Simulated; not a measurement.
# 120-atom supercell of corundum Al2O3 with displaced atoms, biaxial strain +3.2 %

Aim: forces and frontier levels of a cell whose atoms are off their sites, by PBEsol, HSE06 and r²SCAN.

All numbers are computed with an electronic-structure code (PAW, plane waves).

## (1) Starting point

120 atoms (48 Al, 72 O); a = 9.853 Å, b = 9.853 Å, c = 13.014 Å, α = 90.00°, β = 90.00°, γ = 120.00°. All atoms were shaken off their sites by about 0.10 Å along each axis.

Plan of the steps: (2) PBEsol single point at the single k point (¼, ¼, ¼), on 7 threads of Arm Neoverse-V2; (3) HSE06 single point at the single k point (¼, ¼, ¼), on 7 threads of Arm Neoverse-V2; (4) r²SCAN single point at the single k point (¼, ¼, ¼), on 7 threads of Arm Neoverse-V2.

## (2) Single point with PBEsol

in.yaml

```yaml
crystal:
  lattice:
    - [9.853394, 0.000000, 0.000000]
    - [-4.926697, 8.533289, 0.000000]
    - [0.000000, 0.000000, 13.013576]
  atoms:
    - { symbol: Al, position: [0.326213, 0.170550, 0.188932] }
    - { symbol: Al, position: [0.329337, 0.674250, 0.181383] }
    - { symbol: Al, position: [0.855525, 0.168394, 0.184232] }
    - { symbol: Al, position: [0.855822, 0.669864, 0.193837] }
    - { symbol: Al, position: [0.173430, 0.342349, 0.016475] }
    - { symbol: Al, position: [0.167365, 0.817764, 0.018482] }
    - { symbol: Al, position: [0.679893, 0.352008, 0.016722] }
    - { symbol: Al, position: [0.654766, 0.817930, 0.032992] }
    - { symbol: Al, position: [0.158744, 0.360762, 0.316288] }
    - { symbol: Al, position: [0.165068, 0.824798, 0.308222] }
    - { symbol: Al, position: [0.647627, 0.322956, 0.302935] }
    - { symbol: Al, position: [0.669118, 0.815395, 0.301294] }
    - { symbol: Al, position: [0.163174, 0.342954, 0.521197] }
    - { symbol: Al, position: [0.159850, 0.809919, 0.522287] }
    - { symbol: Al, position: [0.670476, 0.344378, 0.506792] }
    - { symbol: Al, position: [0.678576, 0.840736, 0.532334] }
    - { symbol: Al, position: [0.996930, 0.006657, 0.336715] }
    - { symbol: Al, position: [0.990288, 0.474132, 0.350941] }
    - { symbol: Al, position: [0.508353, 0.989104, 0.355692] }
    - { symbol: Al, position: [0.511393, 0.501149, 0.342111] }
    - { symbol: Al, position: [0.011317, 0.989229, 0.143019] }
    - { symbol: Al, position: [0.011582, 0.493246, 0.147857] }
    - { symbol: Al, position: [0.497802, 0.006002, 0.136847] }
    - { symbol: Al, position: [0.500910, 0.503362, 0.169089] }
    - { symbol: Al, position: [0.992384, 0.007432, 0.638392] }
    - { symbol: Al, position: [0.004258, 0.511002, 0.653648] }
    - { symbol: Al, position: [0.491888, 0.012622, 0.649579] }
    - { symbol: Al, position: [0.492858, 0.495920, 0.645881] }
    - { symbol: Al, position: [0.987148, 0.997680, 0.854774] }
    - { symbol: Al, position: [0.990342, 0.499568, 0.844056] }
    - { symbol: Al, position: [0.494076, 0.003563, 0.848356] }
    - { symbol: Al, position: [0.493294, 0.490828, 0.848452] }
    - { symbol: Al, position: [0.333862, 0.170480, 0.685847] }
    - { symbol: Al, position: [0.322974, 0.660104, 0.702604] }
    - { symbol: Al, position: [0.835424, 0.174782, 0.684754] }
    - { symbol: Al, position: [0.831859, 0.672495, 0.684465] }
    - { symbol: Al, position: [0.360752, 0.195312, 0.483344] }
    - { symbol: Al, position: [0.348708, 0.672212, 0.477774] }
    - { symbol: Al, position: [0.822266, 0.169506, 0.486550] }
    - { symbol: Al, position: [0.838885, 0.674087, 0.488921] }
    - { symbol: Al, position: [0.310871, 0.142236, 0.981778] }
    - { symbol: Al, position: [0.356419, 0.689520, 0.977877] }
    - { symbol: Al, position: [0.828699, 0.163037, 0.975876] }
    - { symbol: Al, position: [0.840008, 0.670985, 0.980140] }
    - { symbol: Al, position: [0.169718, 0.337119, 0.814637] }
    - { symbol: Al, position: [0.157354, 0.838096, 0.805479] }
    - { symbol: Al, position: [0.683294, 0.340517, 0.829833] }
    - { symbol: Al, position: [0.660858, 0.840001, 0.809664] }
    - { symbol: O, position: [0.168701, 0.028064, 0.253829] }
    - { symbol: O, position: [0.146993, 0.496843, 0.265647] }
    - { symbol: O, position: [0.651241, 0.979498, 0.243561] }
    - { symbol: O, position: [0.665641, 0.512449, 0.248882] }
    - { symbol: O, position: [0.319622, 0.003002, 0.088272] }
    - { symbol: O, position: [0.316696, 0.499568, 0.083663] }
    - { symbol: O, position: [0.822205, 0.016006, 0.085801] }
    - { symbol: O, position: [0.829085, 0.518681, 0.070184] }
    - { symbol: O, position: [0.990195, 0.132166, 0.259240] }
    - { symbol: O, position: [0.994313, 0.641621, 0.247854] }
    - { symbol: O, position: [0.507564, 0.135059, 0.263453] }
    - { symbol: O, position: [0.496577, 0.666126, 0.252001] }
    - { symbol: O, position: [0.380172, 0.362521, 0.250988] }
    - { symbol: O, position: [0.368913, 0.868211, 0.245319] }
    - { symbol: O, position: [0.852150, 0.354457, 0.245148] }
    - { symbol: O, position: [0.851192, 0.852573, 0.245520] }
    - { symbol: O, position: [0.191532, 0.164881, 0.080290] }
    - { symbol: O, position: [0.181244, 0.670610, 0.077790] }
    - { symbol: O, position: [0.659770, 0.140458, 0.089747] }
    - { symbol: O, position: [0.686486, 0.671727, 0.087776] }
    - { symbol: O, position: [0.186687, 0.025777, 0.591519] }
    - { symbol: O, position: [0.169522, 0.525713, 0.584014] }
    - { symbol: O, position: [0.686894, 0.011128, 0.588823] }
    - { symbol: O, position: [0.662580, 0.495817, 0.577183] }
    - { symbol: O, position: [0.165497, 0.179795, 0.412437] }
    - { symbol: O, position: [0.148772, 0.655804, 0.404509] }
    - { symbol: O, position: [0.672870, 0.177896, 0.416495] }
    - { symbol: O, position: [0.680170, 0.682980, 0.419750] }
    - { symbol: O, position: [0.024045, 0.342113, 0.419855] }
    - { symbol: O, position: [0.004566, 0.838427, 0.414649] }
    - { symbol: O, position: [0.508039, 0.332788, 0.408719] }
    - { symbol: O, position: [0.502616, 0.821199, 0.424338] }
    - { symbol: O, position: [0.018350, 0.187802, 0.911289] }
    - { symbol: O, position: [0.013272, 0.683065, 0.922596] }
    - { symbol: O, position: [0.518578, 0.170843, 0.928174] }
    - { symbol: O, position: [0.504928, 0.671828, 0.917755] }
    - { symbol: O, position: [0.966710, 0.322125, 0.751215] }
    - { symbol: O, position: [0.990583, 0.853601, 0.755187] }
    - { symbol: O, position: [0.514900, 0.349988, 0.744475] }
    - { symbol: O, position: [0.492614, 0.834704, 0.759240] }
    - { symbol: O, position: [0.468955, 0.338325, 0.065039] }
    - { symbol: O, position: [0.488393, 0.830717, 0.082107] }
    - { symbol: O, position: [0.978647, 0.310510, 0.081847] }
    - { symbol: O, position: [0.968104, 0.789807, 0.086851] }
    - { symbol: O, position: [0.500099, 0.161466, 0.581055] }
    - { symbol: O, position: [0.484160, 0.663212, 0.595793] }
    - { symbol: O, position: [0.986200, 0.168723, 0.587532] }
    - { symbol: O, position: [0.985314, 0.665112, 0.587571] }
    - { symbol: O, position: [0.346529, 0.314994, 0.586393] }
    - { symbol: O, position: [0.328408, 0.812613, 0.578091] }
    - { symbol: O, position: [0.843019, 0.337824, 0.585607] }
    - { symbol: O, position: [0.834287, 0.822696, 0.592650] }
    - { symbol: O, position: [0.289036, 0.458132, 0.414739] }
    - { symbol: O, position: [0.334987, 0.999634, 0.422423] }
    - { symbol: O, position: [0.813367, 0.486976, 0.409487] }
    - { symbol: O, position: [0.804595, 0.975566, 0.413069] }
    - { symbol: O, position: [0.320048, 0.335557, 0.906155] }
    - { symbol: O, position: [0.311140, 0.834298, 0.919373] }
    - { symbol: O, position: [0.837658, 0.349232, 0.914134] }
    - { symbol: O, position: [0.831955, 0.840915, 0.912560] }
    - { symbol: O, position: [0.342145, 0.992943, 0.737707] }
    - { symbol: O, position: [0.351844, 0.495013, 0.751883] }
    - { symbol: O, position: [0.842481, 0.999162, 0.758097] }
    - { symbol: O, position: [0.850260, 0.490812, 0.751511] }
    - { symbol: O, position: [0.171350, 0.159164, 0.749512] }
    - { symbol: O, position: [0.147898, 0.642878, 0.757843] }
    - { symbol: O, position: [0.649615, 0.167893, 0.759259] }
    - { symbol: O, position: [0.637691, 0.643704, 0.749521] }
    - { symbol: O, position: [0.189851, 0.502323, 0.906647] }
    - { symbol: O, position: [0.175600, 0.994611, 0.916270] }
    - { symbol: O, position: [0.679802, 0.497426, 0.922756] }
    - { symbol: O, position: [0.671291, 0.981761, 0.907513] }
  symmetry: { detect: false }
kpoints:
  mp_grid: { grid: [1, 1, 1], shift: [0.25, 0.25, 0.25] }
hamiltonian:
  xc: pbesol
scf:
  occupations: { method: fermi_dirac, width: 0.01 }
output:
  forces: true
  eigenvalues: true
  stress: true
  populations: true
  eigenstates: { kpoints: [[0.25, 0.25, 0.25]], e_range: [-6.0, 6.0], localisation: true }
```

From the report of the run (the log itself wasn't saved):

```csv
item,value
plane waves,21511
k points,1
bands,408
electrons,576
SCF iterations,8
free energy (eV),-65714.3899
E at zero smearing (eV),-65714.3899
Fermi energy (eV),10.122
largest force (eV/Å),11.508 on atom 9
pressure (GPa),-4.54
```

Run time: 58 s. Hardware: 7 threads of Arm Neoverse-V2, shared host; peak memory 3.7 GiB.

At the single k point (¼, ¼, ¼) the filled levels end at 7.967 eV and the empty ones begin at 12.276 eV, a spacing of 4.31 eV.

The states next to the gap (eigenstates.tsv), from the top filled level:

```
level (eV)  spin  filling  atoms sharing it  main element  its share  largest atom
     -0.49  both     2.00               7.1             O       0.93    O73 (0.35)
     -0.37  both     2.00              10.2             O       0.93    O51 (0.23)
     -0.34  both     2.00              12.3             O       0.93    O51 (0.19)
     -0.15  both     2.00               4.6             O       0.94    O73 (0.41)
      0.00  both     2.00               6.1             O       0.94   O102 (0.32)
      4.31  both     0.00              51.6             O       0.63             –
```

Root-mean-square force by element: Al 3.96, O 3.35 eV/Å; the largest is 11.51 eV/Å.

## (3) Single point with HSE06

in.yaml: that of step 2 with these lines changed.

```diff
@@ -130,3 +130,3 @@
 hamiltonian:
-  xc: pbesol
+  xc: hse06
 scf:
@@ -136,3 +136,2 @@
   eigenvalues: true
-  stress: true
   populations: true
```

The log of this run was not kept. Its report gave:

```
                   item             value
            plane waves             21511
               k points                 1
                  bands               408
              electrons               576
         SCF iterations                14
   outer exchange loops                 2
       free energy (eV)       -66817.6631
E at zero smearing (eV)       -66817.6631
      Fermi energy (eV)             9.927
   largest force (eV/Å)  11.679 on atom 9
```

Run time: 9.4 min. Hardware: 7 threads of Arm Neoverse-V2, shared host; peak memory 8 GiB.

Top filled level 6.889 eV, lowest empty level 12.965 eV: 6.08 eV apart at the single k point (¼, ¼, ¼).

The states next to the gap (eigenstates.tsv), from the top filled level:

```csv
level (eV),spin,filling,atoms sharing it,main element,its share,largest atom
-0.50,both,2.00,7.6,O,0.93,O73 (0.33)
-0.38,both,2.00,7.6,O,0.93,O51 (0.30)
-0.34,both,2.00,13.5,O,0.93,O73 (0.13)
-0.16,both,2.00,4.6,O,0.94,O73 (0.41)
0.00,both,2.00,6.3,O,0.94,O102 (0.28)
6.08,both,0.00,48.2,O,0.61,–
```

Forces on the displaced atoms, rms: Al 4.03, O 3.47 eV/Å; the largest is 11.68 eV/Å.

Against PBEsol, the force components have a slope of 1.026 and differ by 0.106 eV/Å rms.

## (4) r²SCAN on the same atoms

in.yaml: that of step 3 with these lines changed.

```diff
@@ -130,3 +130,3 @@
 hamiltonian:
-  xc: hse06
+  xc: r2scan
 scf:
```

Output, shortened:

```text
Pseudopotentials: kind: paw
Functional definition: r2SCAN
[...]
Crystal: 120 atoms, lattice volume = 1094.206 Å³
Basis set: ecut = 500 eV, 27713 PW (Γ), exchange–correlation on 288×288×384 points (64 copies of the dense FFT grid, shifted against one another)
Bands: 408, of which v1, the nominal top of the filled ones, is band 288 counted from 1 (287 counted from 0)
Symmetry: 1 space group operations
k-points: 1
[...]
SCF iter   1: F=—  HF=-67048.061583 eV  |F-HF|=—  |Δ(HF+E_count)|=         —  Δρ=9.15e-3  dr2=1.05e0  dr2_τ=6.99e0  ethr=1.77e-3  ⟨swp⟩=7.0  Hψ=2008  notcnv=0  defer=38
[...]
SCF iter   9: F=-67053.458931 eV  HF=-67053.458931 eV  |F-HF|=2.74e-8  |Δ(HF+E_count)|=   1.21e-7  Δρ=2.48e-6  dr2=5.24e-8  dr2_τ=5.76e-9  ethr=1.74e-11  ⟨swp⟩=14.0  Hψ=2689  notcnv=0
[...]
NSCF: frozen V_eff on 1 k-points
SCF converged after 9 iterations
Free energy (F): -67053.458931 eV
[...]
E sigma→0 (E₀):  -67053.458931 eV
Fermi energy:    10.320269 eV
[...]
--- Forces (eV/Å), atoms counted from 1 ---
  atom   1  Al     2.17604439     1.18703669    -1.45782502
  atom   2  Al     0.87643091     1.08623744     0.19999058
  atom   3  Al    -3.18746585    -2.85053007     0.54582037
  atom   4  Al    -3.93556796    -0.70708899    -2.12093920
  atom   5  Al     0.44605891    -1.19776124    -2.19375310
  atom   6  Al    -2.05660865     1.90674929    -1.37818529
  atom   7  Al    -2.80604513    -2.49828459     0.96995243
  atom   8  Al     1.40678990     1.84935899    -1.78458681
[...]
--- Band table (eV) ---
  k-point 0: bands = [... 276 lower levels ..., "6.8481", "6.8684", "6.8952", "6.9831", "7.0355", "7.0879", "7.1375", "7.2738", "7.3948", "7.4281", "7.6311", "7.7763", "12.8643", "13.4869", "13.6101", "13.7800", "14.2581", "14.3157", "14.4074", "14.4384", "14.6434", "14.7903", "14.9665", [...]
--- Löwdin populations: 120 sites ---
  site symbol       q [e]
     0     Al      1.6476
     1     Al      1.6756
[... 118 atoms left out ...]
  spilling = 0.008346 (of n_electrons = 576.000000)
```

Run time: 83 s. Hardware: 7 threads of Arm Neoverse-V2, shared host; peak memory 5.7 GiB.

At the single k point (¼, ¼, ¼) the filled levels end at 7.776 eV and the empty ones begin at 12.864 eV, a spacing of 5.09 eV.

Frontier states and how far they spread:

```
level (eV)  spin  filling  atoms sharing it  main element  its share  largest atom
     -0.50  both     2.00               6.5             O       0.93    O73 (0.37)
     -0.38  both     2.00               9.8             O       0.93    O51 (0.24)
     -0.35  both     2.00              11.3             O       0.93    O51 (0.20)
     -0.15  both     2.00               4.3             O       0.94    O73 (0.42)
      0.00  both     2.00               5.9             O       0.94   O102 (0.31)
      5.09  both     0.00              47.0             O       0.61             –
```

Forces on the displaced atoms, rms: Al 4.06, O 3.48 eV/Å; the largest is 11.74 eV/Å.

Against PBEsol, the force components have a slope of 1.032 and differ by 0.100 eV/Å rms.

## (5) Outcome

| level | time | top filled to lowest empty (eV) | pressure (GPa) | force change (eV/Å rms) |
| --- | --- | --- | --- | --- |
| PBEsol | 58 s (7 CPU threads) | 4.31 | -4.54 | 0 |
| HSE06 | 9.4 min (7 CPU threads) | 6.08 | - | 0.106 |
| r²SCAN | 83 s (7 CPU threads) | 5.09 | - | 0.100 |

At the same k points, PBEsol gives a spacing 1.77 eV smaller and r²SCAN gives a spacing 0.99 eV smaller than the 6.08 eV of HSE06. Exact exchange costs time: HSE06 ran about 9.7 times as long as PBEsol on the same kind of device. HSE06 forces are 3 % stiffer than those of PBEsol by the slope, and differ by 0.11 eV/Å rms. With one k point the spacing samples only the states that fold onto it, so it can exceed the gap over the zone.
